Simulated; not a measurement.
**Ga16BiP15: levels at named points**

Aim: the band edges of Ga16BiP15 at several levels of theory, all at one geometry, and what each level costs.

Method: DFT PBEsol, scalar-relativistic, plane waves, PAW.

That is the level of the relaxation; later steps name their own.

## Step 1: Starting point

Symmetry: I-43m, No. 217, cubic system. Conventional cell: a = 11.015 Å, b = 11.015 Å, c = 11.015 Å, α = 90.00°, β = 90.00°, γ = 90.00°. Ga (site symmetry 3m) has 1 Bi at 2.38 Å and 3 P at 2.38 Å as nearest neighbours. Around Ga (site symmetry m) lie 4 P at 2.38 Å. Around Bi (site symmetry -43m) lie 4 Ga at 2.38 Å. Around P (site symmetry m) lie 4 Ga at 2.38 Å. P (site symmetry -42m) is surrounded by 4 Ga at 2.38 Å.

Coordinates:

```cif
data_structure
_symmetry_space_group_name_H-M 'P 1'
_symmetry_Int_Tables_number 1
_cell_length_a 9.5396
_cell_length_b 9.5396
_cell_length_c 9.5396
_cell_angle_alpha 109.471
_cell_angle_beta 109.471
_cell_angle_gamma 109.471
_cell_volume 668.29
loop_
_atom_site_label
_atom_site_type_symbol
_atom_site_fract_x
_atom_site_fract_y
_atom_site_fract_z
_atom_site_occupancy
Ga1 Ga 0.25000 0.00000 0.75000 1
Ga2 Ga 0.00000 0.25000 0.75000 1
Ga3 Ga 0.50000 0.00000 0.50000 1
Ga4 Ga 0.75000 0.50000 0.75000 1
Ga5 Ga 0.25000 0.25000 0.50000 1
Ga6 Ga 0.50000 0.75000 0.75000 1
Ga7 Ga 0.00000 0.50000 0.50000 1
Ga8 Ga 0.75000 0.00000 0.25000 1
Ga9 Ga 0.50000 0.25000 0.25000 1
Ga10 Ga 0.75000 0.75000 0.50000 1
Ga11 Ga 0.00000 0.00000 0.00000 1
Ga12 Ga 0.25000 0.50000 0.25000 1
Ga13 Ga 0.00000 0.75000 0.25000 1
Ga14 Ga 0.75000 0.25000 0.00000 1
Ga15 Ga 0.50000 0.50000 0.00000 1
Ga16 Ga 0.25000 0.75000 0.00000 1
Bi1 Bi 0.25000 0.25000 0.75000 1
P1 P 0.00000 0.50000 0.75000 1
P2 P 0.50000 0.25000 0.50000 1
P3 P 0.75000 0.75000 0.75000 1
P4 P 0.25000 0.50000 0.50000 1
P5 P 0.50000 0.00000 0.75000 1
P6 P 0.00000 0.75000 0.50000 1
P7 P 0.75000 0.25000 0.25000 1
P8 P 0.50000 0.50000 0.25000 1
P9 P 0.75000 0.00000 0.50000 1
P10 P 0.00000 0.25000 0.00000 1
P11 P 0.25000 0.75000 0.25000 1
P12 P 0.00000 0.00000 0.25000 1
P13 P 0.75000 0.50000 0.00000 1
P14 P 0.50000 0.75000 0.00000 1
P15 P 0.25000 0.00000 0.00000 1
```

## Step 2: Probe: one point at the start

input.yaml

```yaml
crystal:
  lattice:
    - [-5.50767678, 5.50767678, -5.50767678]
    - [5.50767678, 5.50767678, 5.50767678]
    - [5.50767678, -5.50767678, -5.50767678]
  atoms:
    - { symbol: Ga, position: [0.25, 0.0, 0.75] }
    - { symbol: Ga, position: [0.0, 0.25, 0.75] }
    - { symbol: Ga, position: [0.5, 0.0, 0.5] }
    - { symbol: Ga, position: [0.75, 0.5, 0.75] }
    - { symbol: Ga, position: [0.25, 0.25, 0.5] }
    - { symbol: Ga, position: [0.5, 0.75, 0.75] }
    - { symbol: Ga, position: [0.0, 0.5, 0.5] }
    - { symbol: Ga, position: [0.75, 0.0, 0.25] }
    - { symbol: Ga, position: [0.5, 0.25, 0.25] }
    - { symbol: Ga, position: [0.75, 0.75, 0.5] }
    - { symbol: Ga, position: [0.0, 0.0, 0.0] }
    - { symbol: Ga, position: [0.25, 0.5, 0.25] }
    - { symbol: Ga, position: [0.0, 0.75, 0.25] }
    - { symbol: Ga, position: [0.75, 0.25, 0.0] }
    - { symbol: Ga, position: [0.5, 0.5, 0.0] }
    - { symbol: Ga, position: [0.25, 0.75, 0.0] }
    - { symbol: Bi, position: [0.25, 0.25, 0.75] }
    - { symbol: P, position: [0.0, 0.5, 0.75] }
    - { symbol: P, position: [0.5, 0.25, 0.5] }
    - { symbol: P, position: [0.75, 0.75, 0.75] }
    - { symbol: P, position: [0.25, 0.5, 0.5] }
    - { symbol: P, position: [0.5, 0.0, 0.75] }
    - { symbol: P, position: [0.0, 0.75, 0.5] }
    - { symbol: P, position: [0.75, 0.25, 0.25] }
    - { symbol: P, position: [0.5, 0.5, 0.25] }
    - { symbol: P, position: [0.75, 0.0, 0.5] }
    - { symbol: P, position: [0.0, 0.25, 0.0] }
    - { symbol: P, position: [0.25, 0.75, 0.25] }
    - { symbol: P, position: [0.0, 0.0, 0.25] }
    - { symbol: P, position: [0.75, 0.5, 0.0] }
    - { symbol: P, position: [0.5, 0.75, 0.0] }
    - { symbol: P, position: [0.25, 0.0, 0.0] }
basis:
  ecutwfc: 420
kpoints:
  mp_grid: { grid: [4, 4, 4] }
hamiltonian:
  xc: pbesol
scf:
  occupations: { method: gaussian, width: 0.1 }
output:
  forces: true
  stress: true
  eigenvalues: true
```

Launch:

```bash
$ dft run input.yaml --threads 8 --pin off --max-ram 22528MiB --backend cpu --events-out ev --progress --plain --runs-dir out
```

Output (excerpt; [...] marks lines left out):

```text
Warning: RAYON_NUM_THREADS=8 ignored (pool sized by the plan → 8); use --threads N
[...]
Pseudopotentials: kind: paw
Pseudopotential: Ga, paw, valence charge 13, recommended cutoff 420 eV (normal), Ga.paw
Pseudopotential: Bi, paw, valence charge 15, recommended cutoff 420 eV (normal), Bi.paw
Pseudopotential: P, paw, valence charge 5, recommended cutoff 420 eV (normal), P.paw
Functional definition: PBEsol
[...]
Crystal: 32 atoms, lattice volume = 668.291 Å³
Basis set: ecut = 420 eV, 13067 PW (Γ), exchange–correlation on 128×128×128 points (8 copies of the dense FFT grid, shifted against one another)
Bands: 181, of which v1, the nominal top of the filled ones, is band 149 counted from 1 (148 counted from 0)
[...]
E sigma→0 (E₀):  -83243.787521 eV
Fermi energy:    7.791209 eV
[...]
--- Forces (eV/Å), atoms counted from 1 ---
  atom   1  Ga    -1.93338277    -1.93338277    -1.93338277
  atom   2  Ga     1.93338277    -1.93338277     1.93338277
  atom   3  Ga    -0.04486167    -0.00822456     0.00822456
  atom   4  Ga     0.00822456     0.04486167     0.00822456
  atom   5  Ga    -1.93338277     1.93338277     1.93338277
  atom   6  Ga    -0.00822456     0.04486167    -0.00822456
  atom   7  Ga    -0.00822456    -0.00822456     0.04486167
  atom   8  Ga     0.00822456     0.00822456     0.04486167
[...]
--- Stress (GPa, compression-positive) ---
        0.013015       0.000000       0.000000
        0.000000       0.013015       0.000000
        0.000000       0.000000       0.013015
  P = ⅓ Tr σ = 0.0130 GPa (0.130 kbar)
--- Band table (eV; the first three rows and the last of 8) ---
[...]
```

Run time: 14 s. Hardware: 8 threads of Intel Xeon Platinum 8259CL at 2.50GHz (Skylake/Cascade Lake), shared host; peak memory 3.7 GiB.

Read-out: pressure 0.0 GPa, largest force 3.35 eV/Å, gap on this mesh 1.39 eV. With stress or forces this large, a rough relaxation on a coarse mesh goes ahead of the careful one.

## Step 3: Rough relaxation on the coarse mesh

Changes to input.yaml since step 2:

```diff
@@ -50 +50,6 @@
   eigenvalues: true
+relax:
+  adjacent_minimum: "off"
+  f_tol: 0.05
+  max_steps: 80
+  cell: { stress_tol: 0.5 }
```

Launch:

```bash
$ dft run input.yaml --threads 8 --pin off --max-ram 22528MiB --backend cpu --events-out ev --progress --plain --runs-dir out
```

Output:

```text
Warning: RAYON_NUM_THREADS=8 ignored (pool sized by the plan → 8); use --threads N
Engine: dft, x86_64-unknown-linux-gnu
[... 5 set-up lines as earlier in the session ...]
  exchange = pbesol_x
  correlation = pbesol_c
Crystal: 32 atoms, lattice volume = 668.291 Å³
Basis set: ecut = 420 eV, 13067 PW (Γ), exchange–correlation on 128×128×128 points (8 copies of the dense FFT grid, shifted against one another)
Bands: 181, of which v1, the nominal top of the filled ones, is band 149 counted from 1 (148 counted from 0)
Symmetry: 24 space group operations
Space group: I-43m (ITA 217), of the structure as read, at distance tolerance 8.7e-5 Å
k-points: 8 of 64 (time reversal used)
Non-local potential: Ga, projectors of the file, l = 0: 2, l = 1: 2, l = 2: 3, l = 3: 1
Non-local potential: Bi, projectors of the file, l = 0: 2, l = 1: 2, l = 2: 2, l = 3: 2
Non-local potential: P, projectors of the file, l = 0: 2, l = 1: 2, l = 2: 2
PAW form: soft (Blöchl's): semilocal exchange-correlation on the pseudo side does not see the compensation charge
PAW frozen core: Ga, regenerated for the run's functional, and the local potential with it (the file was generated under x = pbe(κ = 0.804, μ = 0.2195149727645171), c = pbe(β = 0.06672455060314922))
PAW frozen core: Bi, regenerated for the run's functional, and the local potential with it (the file was generated under x = pbe(κ = 0.804, μ = 0.2195149727645171), c = pbe(β = 0.06672455060314922))
PAW frozen core: P, regenerated for the run's functional, and the local potential with it (the file was generated under x = pbe(κ = 0.804, μ = 0.2195149727645171), c = pbe(β = 0.06672455060314922))
PAW one-centre angular grid: Ga, 590 points (default); XC on 64 Gauss nodes
PAW one-centre angular grid: Bi, 590 points (default); XC on 64 Gauss nodes
PAW one-centre angular grid: P, 110 points (default); XC on 64 Gauss nodes
Initial density: superposition of atomic densities (neutral atoms: chi_scale 0, normalization atom), corrected by the library's trained network
Initial wavefunctions: pseudopotential atomic-orbital guess
Functional: x = pbesol(κ = 0.804, μ = 0.12345679012345678), c = pbesol(β = 0.046)
SCF iter   1: F=—  HF=-83243.852530 eV  |F-HF|=—  |Δ(HF+E_count)|=         —  Δρ=4.70e-3  dr2=2.26e-1  ethr=1.77e-3  ⟨swp⟩=7.5  Hψ=6101  notcnv=0
preconditioner: auto → Resta (q_TF=auto, 2.385 Å⁻¹)  ε∞=4.1  [insulator: Δε(μ)=1.351 eV  Ē_g=14.175 eV  σ=0.100 eV  W_gap=1.00  n_scr=140 (ndim 8)  ℏωp=24.8 eV  f_vac=0.017  D(μ)=0.00/eV (n_scr^D=0)  ε∞_Penn≈4.1]
SCF iter   2: F=—  HF=-83243.793525 eV  |F-HF|=—  |Δ(HF+E_count)|=   5.90e-2  Δρ=2.01e-3  dr2=4.53e-2  ethr=7.60e-5  ⟨swp⟩=2.0  Hψ=1957  notcnv=0  defer=3
SCF iter   3: F=—  HF=-83243.786429 eV  |F-HF|=—  |Δ(HF+E_count)|=   7.10e-3  Δρ=5.82e-4  dr2=3.67e-3  ethr=1.52e-5  ⟨swp⟩=2.0  Hψ=1748  notcnv=0  defer=3
SCF iter   4: F=—  HF=-83243.787249 eV  |F-HF|=—  |Δ(HF+E_count)|=   8.20e-4  Δρ=3.49e-4  dr2=7.62e-4  ethr=1.23e-6  ⟨swp⟩=2.0  Hψ=2392  notcnv=0  defer=3
SCF iter   5: F=—  HF=-83243.787162 eV  |F-HF|=—  |Δ(HF+E_count)|=   8.71e-5  Δρ=8.74e-5  dr2=5.40e-5  ethr=2.56e-7  ⟨swp⟩=2.0  Hψ=2392  notcnv=0  defer=3
SCF iter   6: F=—  HF=-83243.787519 eV  |F-HF|=—  |Δ(HF+E_count)|=   3.56e-4  Δρ=2.42e-5  dr2=3.21e-6  ethr=1.81e-8  ⟨swp⟩=2.0  Hψ=2432  notcnv=0  defer=3
SCF iter   7: F=—  HF=-83243.787521 eV  |F-HF|=—  |Δ(HF+E_count)|=   2.19e-6  Δρ=6.07e-6  dr2=2.41e-7  ethr=1.08e-9  ⟨swp⟩=3.0  Hψ=2448  notcnv=0  defer=3
SCF iter   8: F=-83243.787521 eV  HF=-83243.787521 eV  |F-HF|=2.63e-8  |Δ(HF+E_count)|=   4.83e-8  Δρ=2.49e-6  dr2=3.38e-8  ethr=3.36e-11  ⟨swp⟩=12.2  Hψ=7866  notcnv=0
SCF 1 converged in 8 iterations: F = -83243.787521 eV  dr2 = 3.38e-8
relax step   1: F+E_penalty+E_count = -83243.78752075 eV  Δ(F+E_penalty+E_count) = +0.000e0 eV  max|allowed force component| = 1.933e0 eV/Å  Δτ_max = 0.0000 Å  P = +0.013 GPa  Ω = 668.291 Å³  (8 SCF iters, dr2 threshold 1.00e-7 eV, accepted)
[... 13 lines left out ...]
relax step   2: F+E_penalty+E_count = -83245.17720454 eV  Δ(F+E_penalty+E_count) = -1.390e0 eV  max|allowed force component| = 2.122e-1 eV/Å  Δτ_max = 0.1969 Å  P = -0.741 GPa  Ω = 668.362 Å³  energy of the carried Pulay correction = -1.676e-5 eV  (7 SCF iters, dr2 threshold 3.20e-6 eV, accepted)
[... 11 lines left out ...]
relax step   3: F+E_penalty+E_count = -83245.24669157 eV  Δ(F+E_penalty+E_count) = -6.949e-2 eV  max|allowed force component| = 6.598e-2 eV/Å  Δτ_max = 0.0308 Å  P = -0.165 GPa  Ω = 663.137 Å³  energy of the carried Pulay correction = +1.217e-3 eV  (6 SCF iters, dr2 threshold 2.81e-6 eV, accepted)
[... 10 lines left out ...]
relax step   4: F+E_penalty+E_count = -83245.25155481 eV  Δ(F+E_penalty+E_count) = -4.863e-3 eV  max|allowed force component| = 5.140e-3 eV/Å  Δτ_max = 0.0122 Å  P = -0.031 GPa  Ω = 661.939 Å³  energy of the carried Pulay correction = +1.501e-3 eV  (6 SCF iters, dr2 threshold 2.72e-7 eV, accepted)
[... 8 lines left out ...]
relax step   5: F+E_penalty+E_count = -83245.25003005 eV  Δ(F+E_penalty+E_count) = +1.525e-3 eV  max|allowed force component| = 5.139e-3 eV/Å  Δτ_max = 0.0000 Å  P = -0.031 GPa  Ω = 661.939 Å³  stress off target by 3.14e-2 GPa  SCF on the basis re-selected at this cell (its energy is not comparable with the rows above)  (4 SCF iters)
basis re-selected at this cell: Δ(F+E_penalty+E_count) = +1.525e-3 eV, ΔP = -0.000 GPa vs the last step (what re-selecting the basis moved, of the pressure what is left beyond the Pulay correction that the steps carried, after the strain that the cell walked since its last selection, with what the two solves' SCF thresholds leave and, on support functions, any second-order correction that the steps lacked; it is no measure of the basis error at this ecutwfc). This SCF's stress stands 3.14e-2 GPa from its target on what of the cell is left free (relax.cell.stress_tol is 5.00e-1 GPa) and its largest allowed force component is 5.14e-3 eV/Å (relax.f_tol is 5.00e-2 eV/Å): within both
SCF converged after 4 iterations
Free energy (F): -83245.250030 eV
Harris-Foulkes:  -83245.250030 eV  (|F-HF|=1.22e-9)
Internal energy: -83245.250030 eV  (E = F + TS)
E sigma→0 (E₀):  -83245.250030 eV
Fermi energy:    7.840565 eV
--- Per-component energies (eV) ---
  E_band       = -1065.704124
  E_kinetic    = 3212.560349
  E_local      = -36802.377462  (includes V_loc(G=0)·N_el)
  E_nonlocal   = 7885.744259
  E_hartree    = 16802.747192
  E_xc         = -2163.361808
  E_vxc        = -1986.990705  (∫ρ·V_xc dr)
  E_paw        = -50013.305815  (= ΣΔE_a)
  E_vpaw       = -6980.133951  (= ΣTr[D̂ρ^β])
  E_aug_tail   = -0.002137  (compensation charges beyond the density's cutoff)
  E_ewald      = -22181.843445
  E_core_change = 14.588838  (= ΣΔE_core)
  E_smearing   = -0.000000  (= −TS)
  E_closure    = 0.000000  (closes the sum)
  Σ components = -83245.250030   (vs F -83245.250030, Δ=0.00e0)
--- Forces (eV/Å), atoms counted from 1 ---
  atom   1  Ga     0.00203890     0.00203890     0.00203890
  atom   2  Ga    -0.00203890     0.00203890    -0.00203890
  atom   3  Ga    -0.00240012    -0.00031256     0.00031256
  atom   4  Ga     0.00031256     0.00240012     0.00031256
  atom   5  Ga     0.00203890    -0.00203890    -0.00203890
  atom   6  Ga    -0.00031256     0.00240012    -0.00031256
  atom   7  Ga    -0.00031256    -0.00031256     0.00240012
  atom   8  Ga     0.00031256     0.00031256     0.00240012
  atom   9  Ga    -0.00031256     0.00031256    -0.00240012
  atom  10  Ga     0.00031256    -0.00240012    -0.00031256
  atom  11  Ga    -0.00031256    -0.00240012     0.00031256
  atom  12  Ga     0.00240012     0.00031256     0.00031256
  atom  13  Ga    -0.00240012     0.00031256    -0.00031256
  atom  14  Ga     0.00031256    -0.00031256    -0.00240012
  atom  15  Ga    -0.00203890    -0.00203890     0.00203890
  atom  16  Ga     0.00240012    -0.00031256    -0.00031256
  atom  17  Bi    -0.00000000     0.00000000    -0.00000000
  atom  18  P      0.00225652    -0.00513922     0.00225652
  atom  19  P     -0.00225652     0.00225652     0.00513922
  atom  20  P     -0.00000000     0.00000000    -0.00000000
  atom  21  P     -0.00513922     0.00225652     0.00225652
  atom  22  P     -0.00225652    -0.00513922    -0.00225652
  atom  23  P     -0.00225652    -0.00225652    -0.00513922
  atom  24  P     -0.00000000     0.00000000     0.00000000
  atom  25  P      0.00225652     0.00513922    -0.00225652
  atom  26  P      0.00513922    -0.00225652     0.00225652
  atom  27  P      0.00225652    -0.00225652     0.00513922
  atom  28  P     -0.00000000     0.00000000     0.00000000
  atom  29  P     -0.00225652     0.00513922     0.00225652
  atom  30  P      0.00513922     0.00225652    -0.00225652
  atom  31  P      0.00225652     0.00225652    -0.00513922
  atom  32  P     -0.00513922    -0.00225652    -0.00225652
  max |Σ_I F_I| component: 9.37e-17 eV/Å
--- Stress (GPa, compression-positive) ---
       -0.031396       0.000000      -0.000000
       -0.000000      -0.031396       0.000000
       -0.000000       0.000000      -0.031396
  P = ⅓ Tr σ = -0.0314 GPa (-0.314 kbar)
--- Band table (eV; the first three rows and the last of 8) ---
  k-point 0: bands = ["-14.4836", "-14.4836", "-14.4836", "-14.4260", "-14.4260", "-7.5623", "-7.5409", "-7.5409", "-7.5323", "-7.5323", "-7.5149", "-7.5149", "-7.5149", "-7.5034", "-7.5034", "-7.5034", "-7.4910", "-7.4910", "-7.4910", "-7.4371", "-7.4371", "-7.4371", "-7.4214", "-7.4199", "-7.4199", "-7.4199", "-7.4157", "-7.4157", "-7.4157", "-7.4147", "-7.4147", "-7.4119", "-7.4119", "-7.4119", "-7.4058", "-7.4004", "-7.3975", "-7.3975", "-7.3975", "-7.3956", "-7.3956", "-7.3956", "-7.3765", "-7.3765", "-7.3765", "-7.3554", "-7.3554", "-7.3529", "-7.3529", "-7.3529", "-7.3521", "-7.3520", "-7.3520", "-7.3520", "-7.3510", "-7.3510", "-7.3510", "-7.3481", "-7.3481", "-7.3481", "-7.3476", "-7.3476", "-7.3439", "-7.3338", "-7.3338", "-7.3338", "-7.3172", "-7.3172", "-7.3172", "-7.3113", "-7.3113", "-7.3113", "-7.3085", "-7.3085", "-7.3043", "-7.3043", "-7.3043", "-7.2484", "-7.2484", "-7.2484", "-7.2451", "-7.2451", "-7.2451", "-7.2446", "-7.2446", "-5.3590", "-3.5322", "-3.5322", "-3.5319", "-3.5319", "-3.5319", "-3.5178", "-3.5027", "-3.5027", "-3.5027", "-3.4213", "-3.4213", "-3.4213", "-2.4417", "-2.4109", "-2.4109", "0.3596", "0.3596", "0.3596", "1.5881", "1.5881", "1.5881", "1.6645", "1.6645", "1.6645", "1.6751", "1.6751", "1.7314", "1.8291", "1.8291", "1.8291", "3.5915", "3.5915", "3.6659", "3.6659", "3.6659", "3.7007", "3.7007", "3.7007", "3.7023", "3.9055", "3.9055", "3.9055", "4.4322", "4.4322", "4.4322", "4.5291", "4.5291", "4.5291", "5.7775", "5.7775", "5.7775", "5.8447", "5.8694", "5.8694", "5.8694", "5.9427", "5.9427", "6.3379", "6.3379", "6.3379", "7.3068", "7.3068", "7.3068", "8.3641", "8.7083", "8.7083", "8.7894", "8.8152", "8.8152", "8.8152", "10.0414", "10.0414", "10.0414", "10.0429", "10.0429", "10.0429", "10.2732", "10.3201", "10.3201", "10.3296", "10.3296", "10.3296", "10.9874", "10.9874", "10.9874", "12.4854", "12.5102", "12.5102", "12.5102", "12.5368", "12.5368", "12.5368", "12.6026", "12.6026", "12.7221"]
[... 3 lines left out ...]
--- Relaxed structure (4 steps of the walk, 4 accepted, 1 SCFs on fresh bases) ---
  F+E_penalty+E_count = -83245.25003005 eV   max|allowed force component| = 5.139e-3 eV/Å   (the final SCF, on the basis selected at the relaxed cell)
  cell:  # Å, volume = 661.9387 Å³
    - [-5.490171743898922, 5.490171743898922, -5.490171743898922]
    - [5.490171743898922, 5.490171743898922, 5.490171743898922]
    - [5.490171743898922, -5.490171743898922, -5.490171743898922]
  atoms:
    - { symbol: Ga, position: [0.25000000000000017, -0.025148573313821837, 0.7500000000000001] }
    - { symbol: Ga, position: [-0.025148573313821837, 0.25000000000000017, 0.7500000000000001] }
    - { symbol: Ga, position: [0.4960480275851277, -0.0022975693081044917, 0.49770243069189557] }
    - { symbol: Ga, position: [0.7483455968932322, 0.5022975693081047, 0.75] }
    - { symbol: Ga, position: [0.25000000000000006, 0.25000000000000006, 0.4748514266861782] }
    - { symbol: Ga, position: [0.5022975693081047, 0.7483455968932322, 0.75] }
    - { symbol: Ga, position: [-0.002297569308104491, 0.4960480275851277, 0.49770243069189557] }
    - { symbol: Ga, position: [0.7516544031067678, 0.003951972414872357, 0.2516544031067679] }
    - { symbol: Ga, position: [0.5022975693081044, 0.24999999999999997, 0.24834559689323213] }
    - { symbol: Ga, position: [0.7516544031067678, 0.7516544031067678, 0.5039519724148724] }
    - { symbol: Ga, position: [-0.0022975693081044913, -0.0022975693081044917, -0.0039519724148723775] }
    - { symbol: Ga, position: [0.24999999999999997, 0.5022975693081044, 0.24834559689323213] }
    - { symbol: Ga, position: [0.003951972414872357, 0.7516544031067678, 0.2516544031067679] }
    - { symbol: Ga, position: [0.7483455968932322, 0.2500000000000001, 0.002297569308104458] }
    - { symbol: Ga, position: [0.525148573313822, 0.525148573313822, 0.02514857331382188] }
    - { symbol: Ga, position: [0.2500000000000001, 0.7483455968932322, 0.002297569308104458] }
    - { symbol: Bi, position: [0.25, 0.25, 0.75] }
    - { symbol: P, position: [-0.0035779945612443437, 0.5034128039607622, 0.7500000000000001] }
    - { symbol: P, position: [0.5034128039607622, 0.25, 0.49642200543875575] }
    - { symbol: P, position: [0.75, 0.75, 0.75] }
    - { symbol: P, position: [0.25, 0.5034128039607622, 0.49642200543875575] }
    - { symbol: P, position: [0.5034128039607622, -0.0035779945612443437, 0.7500000000000001] }
    - { symbol: P, position: [-0.003412803960762087, 0.7430092014779938, 0.49658719603923807] }
    - { symbol: P, position: [0.75, 0.25, 0.25] }
    - { symbol: P, position: [0.5035779945612444, 0.5035779945612444, 0.25699079852200646] }
    - { symbol: P, position: [0.7430092014779938, -0.003412803960762087, 0.49658719603923807] }
    - { symbol: P, position: [-0.003577994561244316, 0.25000000000000006, 0.003412803960762101] }
    - { symbol: P, position: [0.25, 0.75, 0.25] }
    - { symbol: P, position: [-0.003412803960762087, -0.003412803960762087, 0.24300920147799362] }
    - { symbol: P, position: [0.7569907985220065, 0.5035779945612444, 0.00357799456124433] }
    - { symbol: P, position: [0.5035779945612444, 0.7569907985220065, 0.00357799456124433] }
    - { symbol: P, position: [0.25000000000000006, -0.003577994561244316, 0.003412803960762101] }
```

Wall time 96 s (8 threads of Intel Xeon Platinum 8259CL at 2.50GHz (Skylake/Cascade Lake), shared host); peak memory 3.7 GiB.

Relaxation path:

```
step  E - E(step 1) (eV/cell)  largest force component (eV/Å)  pressure (GPa)  volume (Å³)
   1                   0.0000                          1.9334            0.01       668.29
   2                  -1.3897                          0.2122           -0.74       668.36
   3                  -1.4592                          0.0660           -0.16       663.14
   4                  -1.4640                          0.0051           -0.03       661.94
   5                  -1.4625                          0.0051           -0.03       661.94
```

Step 1 is the start. Step 5 repeats the geometry before it on a plane-wave basis chosen anew for that cell, so its energy need not be comparable with the rows above.

|  | before | after | change |
| --- | --- | --- | --- |
| a (Å) | 9.540 | 9.509 | -0.3 % |
| b (Å) | 9.540 | 9.509 | -0.3 % |
| c (Å) | 9.540 | 9.509 | -0.3 % |
| volume (Å³/atom) | 20.88 | 20.69 | -1.0 % |
| shortest distance (Å) | 2.385 | 2.349 | -1.5 % |
| space group (0.01 Å) | I-43m | I-43m | same |

The run keeps the 24 symmetry operations of the start, so it could not have lowered the symmetry.

(Part 1 of 4 ends here.)
